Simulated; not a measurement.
# H₂ on a two-dimensional sheet of Te₂Mo of the 1H type: a line through an energy map, part 2 of 4

Aim: follow the energy of H₂ on a two-dimensional sheet of Te₂Mo of the 1H type (12 atoms of substrate and one adsorbate in a 2 × 2 cell) along one coordinate, distance H13-H14, with the other held at height of the H2 axis above the plane of Te5 = 1.41 Å.

DFT PBE+D3(BJ), scalar-relativistic, plane waves, PAW.

## (4) Grid point (0.919 Å, 1.41 Å)

Input file input.yaml:

```yaml
crystal:
  lattice:
    - [7.0087633048, 0.0, 0.0]
    - [-3.5043816524, 6.069767071, 0.0]
    - [0.0, 0.0, 21.6334866944]
  atoms:
    - { symbol: Mo, position: [0.0, 0.0, 0.2688768311] }
    - { symbol: Mo, position: [0.0, 0.5, 0.2688768311] }
    - { symbol: Mo, position: [0.5, 0.0, 0.2688768311] }
    - { symbol: Mo, position: [0.5, 0.5, 0.2688768311] }
    - { symbol: Te, position: [0.1666666667, 0.3333333333, 0.352855127] }
    - { symbol: Te, position: [0.1666666667, 0.8333333333, 0.352855127] }
    - { symbol: Te, position: [0.6666666667, 0.3333333333, 0.352855127] }
    - { symbol: Te, position: [0.6666666667, 0.8333333333, 0.352855127] }
    - { symbol: Te, position: [0.1666666667, 0.3333333333, 0.1848985352] }
    - { symbol: Te, position: [0.1666666667, 0.8333333333, 0.1848985352] }
    - { symbol: Te, position: [0.6666666667, 0.3333333333, 0.1848985352] }
    - { symbol: Te, position: [0.6666666667, 0.8333333333, 0.1848985352] }
    - { symbol: H, position: [0.8511058851, 0.8333333333, 0.4180318606] }
    - { symbol: H, position: [0.9822274482, 0.8333333333, 0.4180318606] }
basis:
  ecutwfc: 420
kpoints:
  mp_grid: { grid: [6, 6, 1] }
hamiltonian:
  xc: pbe
  dispersion: d3bj
scf:
  occupations: { method: gaussian, width: 0.05 }
output:
  forces: true
  eigenvalues: true
efield:
  axis: 3
  dipole_correction: true
  ramp_width: 0.04
```

Started as:

```bash
$ dft run input.yaml --threads 4 --pin off --max-ram 12288MiB --backend cpu --events-out ev --progress --plain --runs-dir out
```

Standard output:

```text
[... 40 lines left out ...]
SCF 1 converged in 11 iterations: F = -75701.876106 eV  dr2 = 7.29e-8
SCF converged after 11 iterations
Free energy (F): -75701.876106 eV
Harris-Foulkes:  -75701.876106 eV  (|F-HF|=4.22e-10)
Internal energy: -75701.876106 eV  (E = F + TS)
E sigma→0 (E₀):  -75701.876106 eV
Fermi energy:    1.502393 eV
Dipole field:    D = 0.006772 V/Å  (p = 0.034444 e·Å, saw-weighted, corrected)
Work function:   Φ+ = 4.0516 eV   Φ− = 4.1981 eV
Levels:          The Fermi level and band energies are counted from a zero that moves with the ramp; work functions are not
--- Per-component energies (eV) ---
  E_band       = -4409.837541
  E_kinetic    = 3247.839272
  E_local      = -157773.893935  (includes V_loc(G=0)·N_el)
  E_nonlocal   = -1901.864822
  E_hartree    = 78708.464879
  E_xc         = -1749.825537
  E_vxc        = -1777.342477  (∫ρ·V_xc dr)
  E_paw        = -50109.106962  (= ΣΔE_a)
  E_vpaw       = -3622.278758  (= ΣTr[D̂ρ^β])
  E_aug_tail   = -0.003646  (compensation charges beyond the density's cutoff)
  E_efield     = 0.000117  (sawtooth field / dipole correction)
  E_vefield    = 0.844578  (∫n·V_field dr)
  E_ewald      = 53881.493770
  E_disp       = -4.979243  (pairwise vdW)
  E_smearing   = -0.000000  (= −TS)
  E_closure    = 0.000000  (closes the sum)
  Σ components = -75701.876106   (vs F -75701.876106, Δ=0.00e0)
--- Forces (eV/Å), atoms counted from 1 ---
  atom   1  Mo     0.00000000    -0.26026477     0.30327897
  atom   2  Mo    -0.03847275     0.02401462     0.04001356
  atom   3  Mo    -0.00000000     0.08971310    -0.52501755
  atom   4  Mo     0.03847275     0.02401462     0.04001356
  atom   5  Te     0.00000000     0.00825344     0.03482488
  atom   6  Te     1.44220958     0.05844166    -1.26644138
  atom   7  Te     0.00000000    -0.10509377     0.09487736
  atom   8  Te    -1.44220958     0.05844166    -1.26644138
  atom   9  Te    -0.00000000     0.03223985    -0.03934526
  atom  10  Te    -0.00483018     0.02792830    -0.00274533
  atom  11  Te     0.00000000     0.02321088     0.02274180
  atom  12  Te     0.00483018     0.02792830    -0.00274533
  atom  13  H      2.14314540    -0.00441381     1.28350697
  atom  14  H     -2.14314540    -0.00441381     1.28350697
  max |Σ_I F_I| component: 2.79e-5 eV/Å
--- Band table (eV; the first three rows and the last of 13) ---
  k-point 0: bands = ["-59.8096", "-59.8038", "-59.7943", "-59.6849", "-35.8576", "-35.8440", "-35.8285", "-35.8216", "-35.8019", "-35.7855", "-35.7681", "-35.7658", "-35.7511", "-35.7493", "-35.6998", "-35.6956", "-35.6838", "-35.6810", "-35.6780", "-35.6738", "-35.6736", "-35.6714", "-35.6693", "-35.6525", "-35.6483", "-35.6482", "-35.6381", "-35.6371", "-35.6248", "-35.6232", "-35.6184", "-35.6164", "-35.6124", "-35.6084", "-35.6061", "-35.6049", "-35.6015", "-35.5972", "-35.5950", "-35.5826", "-35.5810", "-35.5722", "-35.5694", "-35.5586", "-33.9750", "-33.9626", "-33.9376", "-33.9372", "-33.9187", "-33.9026", "-33.8425", "-33.8364", "-33.8323", "-33.8150", "-33.7505", "-33.7404", "-12.0315", "-11.1242", "-9.9914", "-9.9895", "-9.7745", "-9.5954", "-9.5887", "-9.5162", "-6.5738", "-4.6960", "-4.6801", "-4.5116", "-4.0484", "-3.8644", "-3.8615", "-3.1684", "-2.8242", "-2.5080", "-2.1926", "-1.5027", "-1.4416", "-1.4058", "-1.2311", "-0.9635", "-0.8871", "-0.7533", "-0.7481", "-0.2668", "-0.0803", "0.0314", "0.0393", "0.0690", "0.1232", "0.4760", "0.5468", "0.5886", "0.9589", "2.3295", "2.3550", "2.3747", "2.6347", "2.6381", "2.8110", "3.5430", "3.9892", "4.0601", "4.1317", "4.2326", "4.2469", "4.2947", "4.4890", "4.5144", "4.5497", "4.7478", "4.7913", "4.8152"]
  k-point 1: bands = ["-59.8093", "-59.8038", "-59.7945", "-59.6849", "-35.8574", "-35.8439", "-35.8283", "-35.8215", "-35.8018", "-35.7855", "-35.7679", "-35.7658", "-35.7510", "-35.7489", "-35.6993", "-35.6956", "-35.6833", "-35.6805", "-35.6779", "-35.6743", "-35.6733", "-35.6702", "-35.6691", "-35.6537", "-35.6498", "-35.6491", "-35.6379", "-35.6376", "-35.6245", "-35.6234", "-35.6174", "-35.6167", "-35.6119", "-35.6080", "-35.6068", "-35.6049", "-35.6016", "-35.5974", "-35.5957", "-35.5827", "-35.5805", "-35.5726", "-35.5695", "-35.5588", "-33.9709", "-33.9572", "-33.9324", "-33.9307", "-33.9184", "-33.9053", "-33.8459", "-33.8382", "-33.8372", "-33.8180", "-33.7518", "-33.7450", "-11.9398", "-11.0612", "-10.1700", "-10.0055", "-9.7962", "-9.7423", "-9.5964", "-9.5228", "-6.5332", "-4.5121", "-4.3876", "-4.3508", "-3.9416", "-3.7701", "-3.6070", "-3.1353", "-2.8124", "-2.4895", "-2.2065", "-1.6123", "-1.5369", "-1.4206", "-1.1755", "-1.0378", "-0.9657", "-0.8371", "-0.6746", "-0.4523", "-0.4461", "-0.3122", "-0.1156", "-0.0205", "0.1610", "0.4487", "0.4627", "0.5786", "0.9609", "2.3381", "2.3902", "2.4344", "2.5052", "2.6349", "2.7902", "3.5420", "3.5652", "3.7101", "3.9155", "3.9172", "4.1088", "4.1239", "4.2021", "4.3562", "4.4705", "4.9540", "5.0771", "5.3005"]
  k-point 2: bands = ["-59.8089", "-59.8038", "-59.7949", "-59.6849", "-35.8572", "-35.8436", "-35.8280", "-35.8211", "-35.8015", "-35.7854", "-35.7674", "-35.7656", "-35.7508", "-35.7481", "-35.6981", "-35.6959", "-35.6826", "-35.6794", "-35.6775", "-35.6756", "-35.6724", "-35.6684", "-35.6666", "-35.6569", "-35.6534", "-35.6511", "-35.6385", "-35.6377", "-35.6241", "-35.6235", "-35.6173", "-35.6155", "-35.6108", "-35.6087", "-35.6073", "-35.6050", "-35.6019", "-35.5977", "-35.5971", "-35.5828", "-35.5791", "-35.5737", "-35.5698", "-35.5593", "-33.9618", "-33.9455", "-33.9221", "-33.9151", "-33.9139", "-33.9097", "-33.8576", "-33.8560", "-33.8365", "-33.8241", "-33.7545", "-33.7544", "-11.6833", "-10.9169", "-10.5514", "-10.0826", "-10.0333", "-9.8295", "-9.6111", "-9.5362", "-6.4474", "-4.0943", "-3.9933", "-3.6896", "-3.6250", "-3.5354", "-3.1321", "-2.8768", "-2.7803", "-2.4282", "-2.2869", "-1.9450", "-1.8173", "-1.5685", "-1.4340", "-1.3289", "-1.2091", "-1.1633", "-0.9462", "-0.7053", "-0.4682", "-0.4183", "-0.4153", "-0.1418", "0.1406", "0.2150", "0.4076", "0.5442", "0.8900", "2.2514", "2.2911", "2.4924", "2.5491", "2.6845", "2.7411", "2.8359", "3.0615", "3.1451", "3.3218", "3.3902", "3.6973", "4.0426", "4.3518", "4.4722", "4.5180", "5.3110", "5.6662", "5.7035"]
  k-point 12: bands = ["-59.8067", "-59.8062", "-59.7946", "-59.6850", "-35.8517", "-35.8485", "-35.8248", "-35.8245", "-35.7966", "-35.7904", "-35.7673", "-35.7667", "-35.7501", "-35.7492", "-35.6949", "-35.6924", "-35.6815", "-35.6807", "-35.6787", "-35.6756", "-35.6723", "-35.6660", "-35.6659", "-35.6594", "-35.6553", "-35.6533", "-35.6390", "-35.6369", "-35.6254", "-35.6236", "-35.6166", "-35.6139", "-35.6102", "-35.6091", "-35.6078", "-35.6061", "-35.6019", "-35.5993", "-35.5961", "-35.5830", "-35.5788", "-35.5724", "-35.5717", "-35.5594", "-33.9490", "-33.9390", "-33.9324", "-33.9080", "-33.9050", "-33.9003", "-33.8813", "-33.8597", "-33.8375", "-33.8209", "-33.7704", "-33.7477", "-11.4083", "-10.9239", "-10.6026", "-10.4029", "-10.1842", "-9.8962", "-9.6861", "-9.3961", "-6.0761", "-3.9526", "-3.7204", "-3.5801", "-3.5148", "-3.1837", "-2.9643", "-2.7585", "-2.5490", "-2.5154", "-2.3192", "-2.1963", "-2.0422", "-1.9842", "-1.8901", "-1.4527", "-1.3367", "-1.0741", "-0.9972", "-0.8003", "-0.5032", "-0.3669", "-0.3528", "-0.1446", "0.1197", "0.2031", "0.2919", "0.4460", "0.8007", "2.1089", "2.1917", "2.2480", "2.5454", "2.6485", "2.7120", "2.8142", "2.9208", "3.0408", "3.0901", "3.1324", "3.5863", "4.2484", "4.3028", "4.5467", "4.8793", "5.5326", "5.6685", "6.0253"]
```

Wall time 33 s (4 threads of Intel Xeon Platinum 8488C (Sapphire Rapids), shared host); peak memory 2.7 GiB.

This gives gap on the mesh 1.08 eV; ionisation potential 4.59 eV (top face), 4.74 eV (bottom face); electron affinity 3.51 eV (top face), 3.66 eV (bottom face); dipole along +c 0.034 e·Å per cell.

## (5) The run at (1.181 Å, 1.41 Å)

input.yaml: that of step 4 with these lines changed.

```diff
@@ -18,4 +18,4 @@
     - { symbol: Te, position: [0.6666666667, 0.8333333333, 0.1848985352] }
-    - { symbol: H, position: [0.8511058851, 0.8333333333, 0.4180318606] }
-    - { symbol: H, position: [0.9822274482, 0.8333333333, 0.4180318606] }
+    - { symbol: H, position: [0.8324149985, 0.8333333333, 0.4180318606] }
+    - { symbol: H, position: [1.0009183348, 0.8333333333, 0.4180318606] }
 basis:
```

Started as:

```bash
$ dft run input.yaml --threads 4 --pin off --max-ram 12288MiB --backend cpu --events-out ev --progress --plain --runs-dir out
```

Standard output:

```text
[... 40 lines left out ...]
SCF 1 converged in 11 iterations: F = -75701.215761 eV  dr2 = 8.51e-8
SCF converged after 11 iterations
Free energy (F): -75701.215761 eV
Harris-Foulkes:  -75701.215761 eV  (|F-HF|=2.54e-8)
Internal energy: -75701.215761 eV  (E = F + TS)
E sigma→0 (E₀):  -75701.215761 eV
Fermi energy:    1.623923 eV
Dipole field:    D = 0.004411 V/Å  (p = 0.022434 e·Å, saw-weighted, corrected)
Work function:   Φ+ = 3.9685 eV   Φ− = 4.0639 eV
Levels:          The Fermi level and band energies are counted from a zero that moves with the ramp; work functions are not
--- Per-component energies (eV) ---
  E_band       = -4414.676075
  E_kinetic    = 3246.624252
  E_local      = -157770.316144  (includes V_loc(G=0)·N_el)
  E_nonlocal   = -1901.804966
  E_hartree    = 78704.738912
  E_xc         = -1749.166044
  E_vxc        = -1776.528013  (∫ρ·V_xc dr)
  E_paw        = -50109.319113  (= ΣΔE_a)
  E_vpaw       = -3622.596553  (= ΣTr[D̂ρ^β])
  E_aug_tail   = -0.003529  (compensation charges beyond the density's cutoff)
  E_efield     = 0.000049  (sawtooth field / dipole correction)
  E_vefield    = 0.550041  (∫n·V_field dr)
  E_ewald      = 53883.011965
  E_disp       = -4.981142  (pairwise vdW)
  E_smearing   = -0.000000  (= −TS)
  E_closure    = 0.000000  (closes the sum)
  Σ components = -75701.215761   (vs F -75701.215761, Δ=0.00e0)
--- Forces (eV/Å), atoms counted from 1 ---
  atom   1  Mo     0.00000000    -0.30248918     0.34316188
  atom   2  Mo    -0.06678723     0.02901994     0.07204740
  atom   3  Mo    -0.00000000     0.21480475    -0.75840528
  atom   4  Mo     0.06678723     0.02901994     0.07204740
  atom   5  Te     0.00000000    -0.00589536     0.05577936
  atom   6  Te     1.11577911     0.00476257    -1.08078427
  atom   7  Te     0.00000000    -0.07334495     0.12870635
  atom   8  Te    -1.11577911     0.00476257    -1.08078427
  atom   9  Te    -0.00000000     0.03363308    -0.05968124
  atom  10  Te    -0.00355380     0.04318320    -0.00145345
  atom  11  Te     0.00000000     0.01326511     0.04035621
  atom  12  Te     0.00355380     0.04318320    -0.00145345
  atom  13  H      2.52601898    -0.01695320     1.13524032
  atom  14  H     -2.52601898    -0.01695320     1.13524032
  max |Σ_I F_I| component: 1.73e-5 eV/Å
--- Band table (eV; the first three rows and the last of 13) ---
  k-point 0: bands = ["-59.8275", "-59.8221", "-59.8015", "-59.6734", "-35.9817", "-35.9704", "-35.9504", "-35.9463", "-35.9211", "-35.9021", "-35.8899", "-35.8876", "-35.8731", "-35.8693", "-35.7161", "-35.7133", "-35.7007", "-35.6982", "-35.6954", "-35.6915", "-35.6909", "-35.6901", "-35.6871", "-35.6689", "-35.6676", "-35.6675", "-35.6540", "-35.6522", "-35.6421", "-35.6403", "-35.6348", "-35.6347", "-35.6301", "-35.6257", "-35.6227", "-35.6218", "-35.6178", "-35.6170", "-35.6151", "-35.6004", "-35.5980", "-35.5891", "-35.5864", "-35.5793", "-33.9954", "-33.9781", "-33.9518", "-33.9505", "-33.9384", "-33.9075", "-33.8575", "-33.8531", "-33.8457", "-33.8174", "-33.7457", "-33.7317", "-12.0787", "-11.1544", "-10.1474", "-10.0216", "-9.7923", "-9.6177", "-9.6127", "-9.5342", "-6.1784", "-4.7275", "-4.7117", "-4.5383", "-4.0487", "-3.9160", "-3.8903", "-3.1083", "-3.0819", "-2.5250", "-2.1139", "-1.6127", "-1.4744", "-1.4261", "-1.3465", "-0.9781", "-0.9070", "-0.7763", "-0.7705", "-0.1877", "-0.1403", "0.0096", "0.0163", "0.0498", "0.1191", "0.4972", "0.5046", "0.5477", "1.2301", "2.3033", "2.3348", "2.3633", "2.6162", "2.6167", "2.8366", "3.2522", "3.9465", "4.0188", "4.1061", "4.2050", "4.2396", "4.2733", "4.4640", "4.4757", "4.5363", "4.7293", "4.7761", "4.7885"]
  k-point 1: bands = ["-59.8274", "-59.8221", "-59.8016", "-59.6735", "-35.9817", "-35.9703", "-35.9504", "-35.9462", "-35.9211", "-35.9021", "-35.8897", "-35.8876", "-35.8730", "-35.8691", "-35.7154", "-35.7131", "-35.7003", "-35.6976", "-35.6953", "-35.6913", "-35.6911", "-35.6888", "-35.6868", "-35.6703", "-35.6689", "-35.6686", "-35.6539", "-35.6527", "-35.6420", "-35.6405", "-35.6349", "-35.6339", "-35.6296", "-35.6253", "-35.6234", "-35.6218", "-35.6181", "-35.6172", "-35.6159", "-35.6004", "-35.5974", "-35.5896", "-35.5866", "-35.5796", "-33.9917", "-33.9731", "-33.9484", "-33.9442", "-33.9363", "-33.9097", "-33.8601", "-33.8548", "-33.8522", "-33.8200", "-33.7469", "-33.7356", "-11.9882", "-11.0918", "-10.2002", "-10.1599", "-9.8133", "-9.7611", "-9.6264", "-9.5406", "-6.1241", "-4.5436", "-4.4196", "-4.3803", "-3.9423", "-3.8212", "-3.6368", "-3.0929", "-3.0772", "-2.5052", "-2.1279", "-1.6800", "-1.5581", "-1.5082", "-1.2821", "-1.0477", "-0.9866", "-0.8556", "-0.6985", "-0.4866", "-0.4381", "-0.2790", "-0.1425", "-0.0298", "0.1572", "0.4019", "0.4870", "0.5433", "1.2220", "2.2829", "2.3641", "2.4240", "2.4972", "2.6039", "2.8121", "3.2865", "3.5228", "3.6913", "3.8805", "3.8940", "4.1056", "4.1133", "4.1499", "4.3559", "4.4429", "4.9466", "5.0449", "5.2754"]
  k-point 2: bands = ["-59.8271", "-59.8221", "-59.8018", "-59.6735", "-35.9816", "-35.9702", "-35.9502", "-35.9461", "-35.9209", "-35.9021", "-35.8895", "-35.8874", "-35.8729", "-35.8688", "-35.7140", "-35.7127", "-35.6996", "-35.6966", "-35.6950", "-35.6923", "-35.6900", "-35.6857", "-35.6851", "-35.6741", "-35.6720", "-35.6711", "-35.6537", "-35.6536", "-35.6415", "-35.6404", "-35.6354", "-35.6319", "-35.6282", "-35.6252", "-35.6246", "-35.6217", "-35.6187", "-35.6184", "-35.6166", "-35.6005", "-35.5959", "-35.5907", "-35.5869", "-35.5802", "-33.9840", "-33.9625", "-33.9444", "-33.9264", "-33.9260", "-33.9147", "-33.8722", "-33.8705", "-33.8543", "-33.8256", "-33.7493", "-33.7434", "-11.7373", "-10.9509", "-10.5726", "-10.1848", "-10.1016", "-9.8473", "-9.6431", "-9.5534", "-6.0096", "-4.1231", "-4.0291", "-3.7049", "-3.6461", "-3.5813", "-3.1444", "-3.0752", "-2.8940", "-2.4356", "-2.2269", "-1.9911", "-1.8349", "-1.5965", "-1.5525", "-1.3256", "-1.1983", "-1.1916", "-1.0194", "-0.7223", "-0.5018", "-0.4323", "-0.3874", "-0.1571", "0.1372", "0.1813", "0.4402", "0.5133", "1.1256", "2.1571", "2.2708", "2.4815", "2.5078", "2.6581", "2.7203", "2.8327", "3.0390", "3.0986", "3.2794", "3.3159", "3.7604", "3.9391", "4.3059", "4.4470", "4.5124", "5.3144", "5.6526", "5.6543"]
  k-point 12: bands = ["-59.8249", "-59.8246", "-59.8016", "-59.6735", "-35.9768", "-35.9745", "-35.9485", "-35.9480", "-35.9142", "-35.9090", "-35.8893", "-35.8880", "-35.8718", "-35.8703", "-35.7108", "-35.7086", "-35.6990", "-35.6979", "-35.6955", "-35.6929", "-35.6908", "-35.6841", "-35.6826", "-35.6763", "-35.6749", "-35.6734", "-35.6547", "-35.6522", "-35.6428", "-35.6409", "-35.6338", "-35.6305", "-35.6275", "-35.6264", "-35.6247", "-35.6229", "-35.6206", "-35.6173", "-35.6161", "-35.6008", "-35.5954", "-35.5896", "-35.5888", "-35.5802", "-33.9697", "-33.9620", "-33.9472", "-33.9211", "-33.9156", "-33.9096", "-33.8982", "-33.8730", "-33.8520", "-33.8230", "-33.7637", "-33.7382", "-11.4594", "-10.9939", "-10.6404", "-10.4517", "-10.2040", "-9.9173", "-9.7417", "-9.4179", "-5.5910", "-3.9926", "-3.8004", "-3.6401", "-3.5791", "-3.2104", "-3.0776", "-2.8156", "-2.5784", "-2.5413", "-2.3708", "-2.2426", "-2.0599", "-2.0028", "-1.9162", "-1.4693", "-1.3364", "-1.1303", "-1.0178", "-0.8193", "-0.5365", "-0.3897", "-0.3739", "-0.1648", "0.1195", "0.1951", "0.3498", "0.4845", "0.8591", "2.0850", "2.1720", "2.2296", "2.5264", "2.6254", "2.6838", "2.7923", "2.8928", "3.0161", "3.0587", "3.1007", "3.6487", "4.1575", "4.2735", "4.5454", "4.8750", "5.4446", "5.6399", "5.9919"]
```

Run time: 32 s. Hardware: 4 threads of Intel Xeon Platinum 8488C (Sapphire Rapids), shared host; peak memory 2.7 GiB.

This gives gap on the mesh 0.79 eV; ionisation potential 4.36 eV (top face), 4.46 eV (bottom face); electron affinity 3.57 eV (top face), 3.67 eV (bottom face); dipole along +c 0.022 e·Å per cell.

(Continued in part 3 of 4.)
